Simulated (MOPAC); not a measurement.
# C5H8O2 (delta-valerolactone) at PM6-DH+

What is the vertical ionisation energy of C5H8O2 (delta-valerolactone) at PM6-DH+? 

Program for the calculation: MOPAC 23.2.5.

9 further runs of the same task are left out: 9 set aside as unsound or not needed.

### 1 Starting point

C5H8O2 has 15 atoms, charge 0, and is taken as a singlet. SMILES: `O=C1CCCCO1`. Geometry: optimised at PM6-DH+. This is one conformer, not always the lowest.

Bond lengths: O1–C2 1.209 Å, C2–C3 1.506 Å, C3–C4 1.528 Å, C4–C5 1.530 Å, C5–C6 1.522 Å, C2–O7 1.380 Å, C6–O7 1.451 Å, C3–H8 1.112 Å, C3–H9 1.114 Å, C4–H10 1.108 Å, C4–H11 1.109 Å, C5–H12 1.109 Å, C5–H13 1.107 Å, C6–H14 1.107 Å, C6–H15 1.106 Å. Some angles: O1–C2–C3 124.7°, O1–C2–O7 114.4°, C3–C2–O7 120.8°, C2–C3–C4 114.8°, C3–C4–C5 110.2°, C4–C5–C6 109.4°, C5–C6–O7 113.2°, C2–O7–C6 121.9°, C2–C3–H8 108.6°, C2–C3–H9 107.3°.

### 2 The harmonic vibrations at PM6-DH+

Input file input.mop:

```
PM6-DH+ THERMO(200,600,200) FORCE AUX(PRECISION=6) T=10M THREADS=1
C5H8O2 charge 0
O=C1CCCCO1
O     -1.686704 1    -2.060243 1     1.079111 1
C     -0.999133 1    -1.176914 1     0.622617 1
C      0.506562 1    -1.166144 1     0.641169 1
C      1.150584 1    -0.130721 1    -0.278959 1
C      0.383557 1     1.191371 1    -0.205791 1
C     -1.062126 1     0.961011 1    -0.623761 1
O     -1.708084 1    -0.105979 1     0.118006 1
H      0.871169 1    -2.187811 1     0.395203 1
H      0.824631 1    -0.998833 1     1.695714 1
H      2.210443 1     0.019448 1     0.005350 1
H      1.168523 1    -0.505648 1    -1.322466 1
H      0.428481 1     1.604895 1     0.822223 1
H      0.851739 1     1.954095 1    -0.857458 1
H     -1.720602 1     1.822090 1    -0.400990 1
H     -1.157679 1     0.677554 1    -1.688098 1
```

Launch:

```
$ mopac input.mop
```

input.out:

```text
MOPAC v23.2.5
PM6-DH+ CALCULATION RESULTS
[...]
           Empirical Formula: C5 H8 O2  =    15 atoms
      MOLECULAR POINT GROUP   :   C1
[...]
 DIPOLE           X         Y         Z       TOTAL
 POINT-CHG.     5.487     1.503     0.267     5.696
 HYBRID        -0.302     0.017    -0.099     0.318
 SUM            5.185     1.520     0.168     5.406
          GRADIENT NORM =   0.03708
[...]
          ZERO POINT ENERGY      73.487 KCAL/MOL
[...]
 FREQUENCY            72.96         C  3 -- C  4         +17.9% (660.0%)      0.0%
[...]
 FREQUENCY           130.46         C  6 -- O  7         +18.2% (309.5%)      0.0%
[...]
 FREQUENCY          2721.83         C  6 -- H 14         +55.7% ( 73.6%)     97.3%
[...]
 FREQUENCY          2736.49         C  3 -- H  8         +50.5% ( 70.0%)     97.0%
[...]
 FREQUENCY          2742.37         C  4 -- H 10         +50.6% ( 70.1%)     97.3%
[...]
 FREQUENCY          2747.16         C  5 -- H 13         +45.7% ( 66.6%)     96.4%
[...]
   TEMP. (K)   PARTITION FUNCTION   H.O.F.    ENTHALPY  HEAT CAPACITY ENTROPY
                                   KCAL/MOL   CAL/MOLE    CAL/K/MOL  CAL/K/MOL
 298.00  VIB.     0.1912D+02                  2304.9662    17.9965    13.5988
         ROT.     0.1917D+06                   888.2803     2.9808    27.1523
         INT.     0.3665D+07                  3193.2465    20.9773    40.7511
         TRA.     0.9685D+27                  1480.4672     4.9680    39.7193
         TOT.                      -96.929    4673.7137    25.9453    80.4703
 200.00  VIB.     0.5685D+01                   932.1902    10.3077     8.1145
         ROT.     0.1054D+06                   596.1613     2.9808    25.9636
[...]
           FORCE CONSTANT IN CARTESIAN COORDINATES (Millidynes/A)
    ATOM   CHEMICAL       X               Y               Z
   NUMBER   SYMBOL  FORCE CONSTANT  FORCE CONSTANT  FORCE CONSTANT
      1       O       13.716233        1.223180        0.372080
      2       C       14.846008        7.907118        2.760196
      3       C        7.919065        6.945339        6.134030
      4       C        7.206418        7.184460        6.696827
      5       C        7.143390        7.372017        6.766906
      6       C        6.387578        7.383718        6.441727
      7       O        7.041227        5.814165        0.712077
      8       H        1.278476        2.233154        1.893751
      9       H        0.745152        1.276970        3.341167
     10       H        1.791775        2.866343        0.842559
[...]
 * JOB ENDED NORMALLY *
[...]
```

Run time: 0.24 s. Hardware: 1 thread of Arm Neoverse V2, shared host.

### 3 The doublet cation: the energy at PM6-DH+

Edit input.mop of step 2 so:

```diff
@@ -1,4 +1,4 @@
-PM6-DH+ THERMO(200,600,200) FORCE AUX(PRECISION=6) T=10M THREADS=1
-C5H8O2 charge 0
-O=C1CCCCO1
+PM6-DH+ UHF 1SCF DISP CHARGE=1 DOUBLET AUX(PRECISION=9) THREADS=1
+
+
 O     -1.686704 1    -2.060243 1     1.079111 1
```

Launch:

```
$ mopac input.mop
```

input.out (excerpt; [...] marks lines left out):

```text
MOPAC v23.2.5
PM6-DH+ CALCULATION RESULTS
[...]
           Empirical Formula: C5 H8 O2  =    15 atoms
      MOLECULAR POINT GROUP   :   C1
[...]
     SCF FIELD WAS ACHIEVED
[...]
                              SUM =        132.80875 KCAL/MOL = FINAL HEAT OF FORMATION
          TOTAL ENERGY            =      -1294.72898 EV
          ELECTRONIC ENERGY       =      -5375.31131 EV
          CORE-CORE REPULSION     =       4080.58234 EV
          COSMO AREA              =        132.07 SQUARE ANGSTROMS
          COSMO VOLUME            =        123.60 CUBIC ANGSTROMS
          IONIZATION POTENTIAL    =         16.281049 EV
          ALPHA SOMO LUMO (EV)    =        -16.501 -5.865
          BETA  SOMO LUMO (EV)    =        -16.281 -9.319
          NO. OF ALPHA ELECTRONS  =         20
          NO. OF BETA  ELECTRONS  =         19
          MOLECULAR WEIGHT        =        100.1170         POINT GROUP:  C1
[...]
                             CARTESIAN COORDINATES
   1    O       -1.686704000    -2.060243000     1.079111000
[...]
              NET ATOMIC CHARGES AND DIPOLE CONTRIBUTIONS
  ATOM NO.   TYPE          CHARGE      No. of ELECS.   s-Pop       p-Pop
    1          O           0.127470        5.8725     1.87878     3.99375
    2          C           0.438117        3.5619     1.13824     2.42365
    3          C          -0.312038        4.3120     1.11367     3.19837
    4          C          -0.227297        4.2273     1.08751     3.13978
    5          C          -0.325686        4.3257     1.09630     3.22938
    6          C          -0.029443        4.0294     1.12693     2.90251
    7          O          -0.231005        6.2310     1.85868     4.37232
    8          H           0.216202        0.7838     0.78380
    9          H           0.223037        0.7770     0.77696
   10          H           0.195626        0.8044     0.80437
   11          H           0.172605        0.8274     0.82740
   12          H           0.180983        0.8190     0.81902
[...]
 DIPOLE           X         Y         Z       TOTAL
 POINT-CHG.     2.159    -0.163    -0.100     2.168
 HYBRID        -0.739    -0.411     0.306     0.899
 SUM            1.420    -0.574     0.206     1.546
[...]
                    (S**2)  =    0.794342
[...]
 * JOB ENDED NORMALLY *
[...]
```

Wall time 0.06 s (1 thread of Arm Neoverse V2, shared host).

### 4 Summary of results

At PM6-DH+:

```
                                          quantity           value
                 run 2, PM6-DH+: heat of formation  -96.9 kcal/mol
        run 2, PM6-DH+: lowest harmonic wavenumber         73 cm⁻¹
       run 2, PM6-DH+: highest harmonic wavenumber       2747 cm⁻¹
                 run 2, PM6-DH+: zero-point energy    307.5 kJ/mol
                      doublet cation: total energy    -47.58041 Eh
        doublet cation: HOMO energy (over α and β)       -16.28 eV
        doublet cation: LUMO energy (over α and β)        -9.32 eV
                 doublet cation: dispersion energy    -4.11 kJ/mol
                 doublet cation: heat of formation  132.8 kcal/mol
                              doublet cation: ⟨S²⟩           0.794
vertical ionisation energy (to the doublet cation)        9.962 eV
```

**Reading.** The vertical ionisation energy comes to 9.96 eV (961 kJ/mol). All 39 modes (run 2, PM6-DH+) are real, so the shape is a minimum at this level.
